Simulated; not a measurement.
# TlS: the cost of one run

Computed with an electronic-structure code (DFT PBE, scalar-relativistic, plane waves, PAW, unless a step's input says otherwise).

2 further runs of the same task are left out: 2 that didn't finish.

## 1. The structure to begin with

It takes space group Pm-3m (No. 221, cubic). The conventional cell has a = 3.596 Å, b = 3.596 Å, c = 3.596 Å, α = 90.00°, β = 90.00°, γ = 90.00°. Around Tl (site symmetry m-3m) lie 8 S at 3.11 Å. Around S (site symmetry m-3m) lie 8 Tl at 3.11 Å.

Structure file:

```cif
data_structure
_symmetry_space_group_name_H-M 'P 1'
_symmetry_Int_Tables_number 1
_cell_length_a 3.5956
_cell_length_b 3.5956
_cell_length_c 3.5956
_cell_angle_alpha 90.000
_cell_angle_beta 90.000
_cell_angle_gamma 90.000
_cell_volume 46.49
loop_
_atom_site_label
_atom_site_type_symbol
_atom_site_fract_x
_atom_site_fract_y
_atom_site_fract_z
_atom_site_occupancy
Tl1 Tl 0.50000 0.50000 0.50000 1
S1 S 0.00000 0.00000 0.00000 1
```

The structure comes from the Materials Project (structure only).

## 2. Another functional, on a distorted cell: r2SCAN

What differs from the listed cell: strain xx, yy, zz, yz, xz, xy = -2.7, -2.7, -2.7, +0.0, +0.0, +0.0 %.

Input file input.yaml:

```yaml
crystal:
  lattice:
    - [3.4988045494, 0.0, 0.0]
    - [0.0, 3.4988045494, 0.0]
    - [0.0, 0.0, 3.4988045494]
  atoms:
    - { symbol: Tl, position: [0.5, 0.5, 0.5] }
    - { symbol: S, position: [0.0, 0.0, 0.0] }
basis:
  ecutwfc: 500
kpoints:
  mp_grid: { grid: [12, 12, 12] }
hamiltonian:
  xc: r2scan
scf:
  occupations: { method: gaussian, width: 0.1 }
output:
  forces: true
  stress: true
  eigenvalues: true
```

Launch:

```
> dft run input.yaml --threads 1 --pin off --max-ram 1331MiB --backend cpu --events-out ev --progress --plain --runs-dir out
```

Q: Estimate wall time and peak memory on 1 thread of an x86-64 CPU, shared host.

About 13 s, with a peak of 0.44 GiB.
